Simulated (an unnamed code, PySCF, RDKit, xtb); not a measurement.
# CH3FGe: a search for the lowest isomer, part 2 of 2

Given the formula CH3FGe and nothing else, which arrangement of the atoms is the most stable in the gas at 400 K, and what are its properties?

xtb, the unnamed code and PySCF; isolated molecules. The steps go on from the part before.

**12. Density, orbitals and dipole (PBE0/def2-TZVPD)**

Input file input.yaml:

```yaml
crystal:
  periodic: [false, false, false]
  atoms:
    - symbol: C
      position_ang: [0.465357, -0.509152, 0.996636]
    - symbol: F
      position_ang: [0.640093, 1.894751, -0.416110]
    - symbol: Ge
      position_ang: [1.494704, 0.326529, -0.501409]
    - symbol: H
      position_ang: [0.772821, -1.538641, 1.194953]
    - symbol: H
      position_ang: [0.601120, 0.091804, 1.902629]
    - symbol: H
      position_ang: [-0.602591, -0.488302, 0.753266]
basis:
  gaussian:
    orbitals: def2-TZVPD
hamiltonian:
  xc: {name: PBE0}
output: {forces: true, orbitals: {seedname: orbitals}}
```

The run is started by

```console
$ dft run input.yaml --threads 2 --pin off --max-ram 4350MiB --events-out events.jsonl --progress --plain --runs-dir runs
```

The program printed (excerpt; [...] marks lines left out):

```text
Warning: RAYON_NUM_THREADS=2 ignored (pool sized by the plan → 2); use --threads N
Functional definition: PBE0
  name "PBE0"
[...]
950 factors; their error is unknown
[...]
mean field -60312.19251029 eV, -2216.4321936808 hartree, gradient 5.5e-5 eV, S^2 0.000000; 0 other end points of the search recorded, 0 dependent functions left out
[...]
reference -60312.19254531 eV, -2216.4321949679 hartree; 25, 25 occupied and 133, 133 virtual orbitals, 950 factors
Total energy: -60312.19254531 eV, -2216.4321949679 hartree
Atom 0 at     0.465357    -0.509152     0.996636 Å, force     0.124772     0.082892    -0.171802 eV/Å
Atom 1 at     0.640093     1.894751    -0.416110 Å, force     0.226572    -0.403103    -0.028768 eV/Å
Atom 2 at     1.494704     0.326529    -0.501409 Å, force    -0.386597     0.289139     0.253484 eV/Å
Atom 3 at     0.772821    -1.538641     1.194953 Å, force    -0.000493     0.026442    -0.012633 eV/Å
Atom 4 at     0.601120     0.091804     1.902629 Å, force     0.013004     0.000009    -0.024783 eV/Å
Atom 5 at    -0.602591    -0.488302     0.753266 Å, force     0.022742     0.004622    -0.015498 eV/Å
Dipole moment:     0.113058    -0.440003     0.107885 e Å
```

Wall time 7.8 s (2 threads of Intel Xeon at 2.50GHz (Skylake/Cascade Lake), shared host).

**13. Frequencies after a tight-binding relaxation (GFN2-xTB)**

Input file start.xyz:

```xyz
6
c828a
C      0.465357    -0.509152     0.996636
F      0.640093     1.894751    -0.416110
Ge     1.494704     0.326529    -0.501409
H      0.772821    -1.538641     1.194953
H      0.601120     0.091804     1.902629
H     -0.602591    -0.488302     0.753266
```

The run is started by

```console
$ xtb start.xyz --gfn 2 --ohess tight
```

The program printed (excerpt; [...] marks lines left out):

```text
* xtb version 6.7.1
[...]
          :  # basis functions                  21          :
[...]
          :  # electrons                        18          :
[...]
          :  Hamiltonian                  GFN2-xTB          :
[...]
          :  net charge                          0          :
          :  unpaired electrons                  0          :
[...]
   *** convergence criteria satisfied after 11 iterations ***
[...]
   *** GEOMETRY OPTIMIZATION CONVERGED AFTER 7 ITERATIONS ***
[...]
   *** convergence criteria satisfied after 3 iterations ***
[...]
         ::                     SUMMARY                     ::
         :::::::::::::::::::::::::::::::::::::::::::::::::::::
         :: total energy             -10.391362209307 Eh    ::
         :: gradient norm              0.000053896401 Eh/a0 ::
         :: HOMO-LUMO gap              3.140693806276 eV    ::
         ::.................................................::
         :: SCC energy               -10.447599085167 Eh    ::
         :: -> isotropic ES            0.001827677943 Eh    ::
         :: -> anisotropic ES          0.002410993047 Eh    ::
         :: -> anisotropic XC          0.001639976546 Eh    ::
         :: -> dispersion             -0.002252131612 Eh    ::
         :: repulsion energy           0.056236875860 Eh    ::
         :: add. restraining           0.000000000000 Eh    ::
         :: total charge               0.000000000000 e     ::
         :::::::::::::::::::::::::::::::::::::::::::::::::::::
[...]
         9        2.0000           -0.3792882             -10.3210 (HOMO)
        10                         -0.2638698              -7.1803 (LUMO)
[...]
     #   Z          covCN         q      C6AA      α(0)
     1   6 C        3.645    -0.205    24.953     7.180
     2   9 F        0.710    -0.320    12.568     4.186
     3  32 Ge       1.581     0.371   248.892    33.040
     4   1 H        0.925     0.035     2.512     2.478
     5   1 H        0.924     0.059     2.205     2.322
     6   1 H        0.924     0.060     2.204     2.322
[...]
          | TOTAL ENERGY              -10.391362209307 Eh   |
          | TOTAL ENTHALPY            -10.350002164950 Eh   |
          | TOTAL FREE ENERGY         -10.384559040359 Eh   |
          | GRADIENT NORM               0.000053891446 Eh/α |
[...]
```

**14. Electronic excitations (TD-B3LYP/def2-SVPD)**

An in-house driver calls PySCF's response routines at TD-B3LYP/def2-SVPD; it has no typed input.

The program printed:

```text
coarse grid: 25312 points
cycle   1  E = -2216.3568846495  dE = -6.279e-01  |g| = 7.745e-01  |ddm| = 2.621e+00
cycle   2  E = -2215.8705645603  dE =  4.863e-01  |g| = 1.810e+00  |ddm| = 1.903e+00
cycle   3  E = -2216.4564804632  dE = -5.859e-01  |g| = 2.618e-01  |ddm| = 1.254e+00
cycle   4  E = -2216.4696806244  dE = -1.320e-02  |g| = 6.867e-02  |ddm| = 2.814e-01
cycle   5  E = -2216.4706726766  dE = -9.921e-04  |g| = 1.660e-02  |ddm| = 7.419e-02
cycle   6  E = -2216.4707312763  dE = -5.860e-05  |g| = 3.924e-03  |ddm| = 1.569e-02
cycle   7  E = -2216.4707345499  dE = -3.274e-06  |g| = 4.737e-04  |ddm| = 4.584e-03
final grid: 51968 points
cycle   8  E = -2216.4706746446  dE = -7.400e-08  |g| = 4.742e-04  |ddm| = 2.182e-03
cycle   9  E = -2216.4706746248  dE =  1.983e-08  |g| = 6.087e-04  |ddm| = 9.111e-04
cycle  10  E = -2216.4706746747  dE = -4.987e-08  |g| = 1.451e-04  |ddm| = 4.793e-04
cycle  11  E = -2216.4706746785  dE = -3.872e-09  |g| = 1.982e-05  |ddm| = 1.226e-04
cycle  12  E = -2216.4706746786  dE = -4.366e-11  |g| = 2.532e-06  |ddm| = 1.822e-05
converged SCF energy = -2216.4706746786

Static polarisability (au): isotropic 46.461, principal 39.053 43.538 56.790

Singlet excitations
state   eV       nm        f      main configurations
  1   3.0723    403.6   0.01994   H->L 0.99
  2   5.8021    213.7   0.07999   H->L+1 0.94
  3   6.3662    194.8   0.02113   H-1->L 0.94
  4   6.4359    192.6   0.03981   H->L+2 0.96
  5   6.8694    180.5   0.00919   H-3->L 0.91
  6   6.9872    177.4   0.26813   H->L+3 0.75, H-2->L 0.21
  7   7.1668    173.0   0.17397   H-2->L 0.73, H->L+3 0.20
  8   7.5715    163.8   0.00977   H-5->L 0.95

Triplet excitations (Tamm-Dancoff, eV): 2.0907 4.8791 5.7091
```

The roots found:

```
excited state  energy (eV)  strength
            1        3.072    0.0199
            2        5.802    0.0800
            3        6.366    0.0211
            4        6.436    0.0398
            5        6.869    0.0092
            6        6.987    0.2681
            7        7.167    0.1740
            8        7.572    0.0098
```

**15. NMR shieldings (GIAO PBE0/pcSseg-1)**

An in-house driver calls PySCF's response routines at GIAO PBE0/pcSseg-1; it has no typed input.

The program printed:

```text
coarse grid: 25312 points
cycle   1  E = -2216.0065989826  dE = -6.966e-01  |g| = 1.062e+00  |ddm| = 2.163e+00
cycle   2  E = -2215.6144043693  dE =  3.922e-01  |g| = 1.824e+00  |ddm| = 1.552e+00
cycle   3  E = -2216.1154124130  dE = -5.010e-01  |g| = 3.621e-01  |ddm| = 1.123e+00
cycle   4  E = -2216.1353813477  dE = -1.997e-02  |g| = 8.284e-02  |ddm| = 2.432e-01
cycle   5  E = -2216.1364494615  dE = -1.068e-03  |g| = 1.906e-02  |ddm| = 8.190e-02
cycle   6  E = -2216.1365407530  dE = -9.129e-05  |g| = 6.182e-03  |ddm| = 1.973e-02
cycle   7  E = -2216.1365484059  dE = -7.653e-06  |g| = 6.999e-04  |ddm| = 4.995e-03
final grid: 51968 points
cycle   8  E = -2216.1365004501  dE = -4.195e-08  |g| = 8.867e-04  |ddm| = 1.240e-03
cycle   9  E = -2216.1365003512  dE =  9.886e-08  |g| = 1.220e-03  |ddm| = 1.164e-03
cycle  10  E = -2216.1365005346  dE = -1.834e-07  |g| = 1.935e-04  |ddm| = 6.656e-04
cycle  11  E = -2216.1365005399  dE = -5.251e-09  |g| = 1.179e-05  |ddm| = 1.106e-04
cycle  12  E = -2216.1365005399  dE = -3.456e-11  |g| = 2.697e-06  |ddm| = 1.402e-05
converged SCF energy = -2216.1365005399

GIAO shielding tensors (ppm)
atom      isotropic    diamagn.    paramagn.     s11        s22        s33       span
  0 C      141.631     254.210    -112.578     80.627    148.768    195.498    114.871
  1 F       45.371     478.532    -433.161   -348.568      6.722    477.959    826.527
  2 Ge     246.184    2752.225   -2506.040  -1620.667    849.476   1509.743   3130.410
  3 H       29.479      30.030      -0.551     27.840     28.658     31.939      4.099
  4 H       30.753      29.711       1.042     27.184     29.399     35.677      8.494
  5 H       30.726      31.234      -0.507     27.167     29.362     35.651      8.484
```

Isotropic shieldings, averaged over atoms that the bond graph makes equivalent (absolute, not shifts):

```
     atoms  shielding (ppm)
        C1            141.6
        F2             45.4
       Ge3            246.2
H4, H5, H6            30.32
```

**16. The cation at the same geometry (PBE0/def2-TZVPD)**

Input file input.yaml:

```yaml
crystal:
  periodic: [false, false, false]
  atoms:
    - {symbol: C, position_ang: [0.465357, -0.509152, 0.996636]}
    - {symbol: F, position_ang: [0.640093, 1.894751, -0.416110]}
    - {symbol: Ge, position_ang: [1.494704, 0.326529, -0.501409]}
    - {symbol: H, position_ang: [0.772821, -1.538641, 1.194953]}
    - {symbol: H, position_ang: [0.601120, 0.091804, 1.902629]}
    - {symbol: H, position_ang: [-0.602591, -0.488302, 0.753266]}
basis:
  gaussian:
    orbitals: def2-TZVPD
total_charge: 1
magnetization:
  spin_polarized: true
  initial_magnetization: 1
hamiltonian:
  xc: {name: PBE0}
```

The run is started by

```console
$ dft run input.yaml --threads 2 --pin off --max-ram 4350MiB --events-out events.jsonl --progress --plain --runs-dir runs
```

The program printed:

```text
Warning: RAYON_NUM_THREADS=2 ignored (pool sized by the plan → 2); use --threads N
Functional definition: PBE0
  name "PBE0"
  parameter a = 0.25
  parameter kappa = 0.804
  parameter beta = 0.06672455060314922
  exchange = (1 - a)*pbe_x(kappa = kappa, mu = beta*pi^2/3) + a*exact_x
  correlation = pbe_c(beta = beta)
950 factors; their error is unknown
mean field evaluation 1: about -60283.3034 eV, gradient 7.2e1 eV
mean field evaluation 2: about -60129.2965 eV, gradient 1.8e2 eV
mean field evaluation 4: about -60301.4707 eV, gradient 1.7e1 eV
mean field evaluation 8: about -60302.7607 eV, gradient 1.3e-1 eV
mean field evaluation 16: about -60302.9915 eV, gradient 7.2e-4 eV
mean field -60302.99148380 eV, -2216.0940621941 hartree, gradient 6.2e-5 eV, S^2 0.758133; 0 other end points of the search recorded, 0 dependent functions left out
reference -60302.99151561 eV, -2216.0940633630 hartree; 25, 24 occupied and 133, 134 virtual orbitals, 950 factors
Total energy: -60302.99151561 eV, -2216.0940633630 hartree
```

Run time: 9.6 s. Hardware: 2 threads of Intel Xeon at 2.50GHz (Skylake/Cascade Lake), shared host.

Difference from the parent: 9.20 eV.

**17. The anion at the same geometry (PBE0/def2-TZVPD)**

input.yaml, as its differences from that of step 16:

```diff
@@ -12,3 +12,4 @@
     orbitals: def2-TZVPD
-total_charge: 1
+scf:
+  lower_state_search: "off"
 magnetization:
@@ -18 +19,2 @@
   xc: {name: PBE0}
+total_charge: -1
```

The run is started by

```console
$ dft run input.yaml --threads 2 --pin off --max-ram 4350MiB --events-out events.jsonl --progress --plain --runs-dir runs
```

The program printed (excerpt; [...] marks lines left out):

```text
Warning: RAYON_NUM_THREADS=2 ignored (pool sized by the plan → 2); use --threads N
Functional definition: PBE0
  name "PBE0"
[...]
950 factors; their error is unknown
[...]
mean field -60312.73520954 eV, -2216.4521375103 hartree, gradient 7.5e-6 eV, S^2 0.756339; 0 other end points of the search recorded, 0 dependent functions left out
reference -60312.73524316 eV, -2216.4521387458 hartree; 26, 25 occupied and 132, 133 virtual orbitals, 950 factors
Total energy: -60312.73524316 eV, -2216.4521387458 hartree
Checks for a lower state left out: stability, starts, cluster_reference, orbital_swaps, neighbouring_geometries, increment
```

Run time: 7.8 s. Hardware: 2 threads of Intel Xeon at 2.50GHz (Skylake/Cascade Lake), shared host.

Parent less the species with the added electron: 0.54 eV.

**18. The triplet at the same geometry (PBE0/def2-TZVPD)**

input.yaml, as its differences from that of step 17:

```diff
@@ -12,9 +12,6 @@
     orbitals: def2-TZVPD
-scf:
-  lower_state_search: "off"
 magnetization:
   spin_polarized: true
-  initial_magnetization: 1
+  initial_magnetization: 2
 hamiltonian:
   xc: {name: PBE0}
-total_charge: -1
```

The run is started by

```console
$ dft run input.yaml --threads 2 --pin off --max-ram 4350MiB --events-out events.jsonl --progress --plain --runs-dir runs
```

The program printed:

```text
Warning: RAYON_NUM_THREADS=2 ignored (pool sized by the plan → 2); use --threads N
Functional definition: PBE0
  name "PBE0"
  parameter a = 0.25
  parameter kappa = 0.804
  parameter beta = 0.06672455060314922
  exchange = (1 - a)*pbe_x(kappa = kappa, mu = beta*pi^2/3) + a*exact_x
  correlation = pbe_c(beta = beta)
950 factors; their error is unknown
mean field evaluation 1: about -60302.9210 eV, gradient 4.1e1 eV
mean field evaluation 2: about -60291.5281 eV, gradient 6.7e1 eV
mean field evaluation 4: about -60309.7993 eV, gradient 4.9e0 eV
mean field evaluation 8: about -60309.9032 eV, gradient 1.3e-1 eV
mean field evaluation 16: about -60310.1344 eV, gradient 1.3e-4 eV
mean field -60310.13442929 eV, -2216.3565605991 hartree, gradient 4.9e-5 eV, S^2 2.004405; 0 other end points of the search recorded, 0 dependent functions left out
reference -60310.13446363 eV, -2216.3565618611 hartree; 26, 24 occupied and 132, 134 virtual orbitals, 950 factors
Total energy: -60310.13446363 eV, -2216.3565618611 hartree
```

It took 9.3 s on 2 threads of Intel Xeon at 2.50GHz (Skylake/Cascade Lake), shared host.

It lies 2.06 eV above the singlet.

**19. Stability of the closed-shell solution (PBE0/def2-SVP)**

Input file calc.py:

```python
from pyscf import gto, dft

molecule = gto.M(
    atom=[
    ('C', (0.465357, -0.509152, 0.996636)),
    ('F', (0.640093, 1.894751, -0.416110)),
    ('Ge', (1.494704, 0.326529, -0.501409)),
    ('H', (0.772821, -1.538641, 1.194953)),
    ('H', (0.601120, 0.091804, 1.902629)),
    ('H', (-0.602591, -0.488302, 0.753266)),
],
    charge=0,
    spin=0,
    basis='def2-svp',
    max_memory=3100,
    verbose=3,
)

mf = dft.RKS(molecule)
mf.xc = 'pbe0'
mf = mf.density_fit(auxbasis='def2-universal-jkfit')
mf.grids.level = 3
mf.max_cycle = 100
mf.kernel()
if not mf.converged:
    mf = mf.newton().run(mf.mo_coeff, mf.mo_occ)

e_tot = mf.e_tot
print(f'total energy: {e_tot:.8f} hartree')
mo_i, mo_e, stable_i, stable_e = mf.stability(internal=True, external=True, return_status=True)
print('stable: internal', stable_i, 'external', stable_e)
```

The run is started by

```console
$ OMP_NUM_THREADS=2 python calc.py
```

The program printed:

```text
converged SCF energy = -2215.99588710486
total energy: -2215.99588710 hartree
<class 'pyscf.df.df_jk.DFRKS'> wavefunction is stable in the internal stability analysis
<class 'pyscf.df.df_jk.DFRKS'> wavefunction is stable in the real -> complex stability analysis
<class 'pyscf.df.df_jk.DFRKS'> wavefunction is stable in the RHF/RKS -> UHF/UKS stability analysis
stable: internal True external True
```

**20. What came out**

What follows sums up all 2 parts.

| quantity | value |
| --- | --- |
| lowest structure found | [CH3][Ge][F], singlet, Cs |
| next finalist | [CH2]=[GeH][F], singlet, 28.5 kcal/mol higher in G |
| share at equilibrium, among the finalists | 100.0 % |
| funnel | 16 starts, 13 minima at GFN2-xTB, 8 screening runs, 3 relaxed, 3 ranked |
| harmonic wavenumbers, lowest and highest (B3LYP-D3(BJ)/6-311G**) | 42 and 3108 cm⁻¹ |
| rotational constants, same geometry | 0.4039, 0.2387, 0.1543 cm⁻¹ |
| dipole moment (PBE0/def2-TZVPD) | 2.24 D |
| HOMO energy (PBE0/def2-TZVPD) | -6.94 eV |
| LUMO energy (PBE0/def2-TZVPD) | -2.47 eV |
| HOMO–LUMO gap (PBE0/def2-TZVPD) | 4.47 eV |
| lowest excitation (TD-B3LYP/def2-SVPD) | 3.07 eV (f = 0.020) |
| strongest of the states computed, same level | 6.99 eV (f = 0.268) |
| lowest triplet excitation, same level, Tamm-Dancoff | 2.09 eV |
| vertical ionisation energy | 9.20 eV |
| vertical electron affinity | 0.54 eV |
| vertical triplet less singlet | +2.06 eV |

`[CH3][Ge][F]` comes out lowest. The margin of 28.5 kcal/mol over the next finalist is beyond the usual error of the last level; it says nothing of structures that weren't ranked. r2SCAN-D4/def2-SVP, B3LYP-D3(BJ)/6-311G**, HF/def2-TZVPP and MP2/def2-TZVPP already put its bonding pattern lowest among the structures in one piece. Lowest found is not proven lowest: the search is finite, and each finalist counts with one conformer. Patterns outside the rules of the enumeration were met only by chance. The lowest isomer need not be the one that is made and kept in a bottle, which depends on barriers.
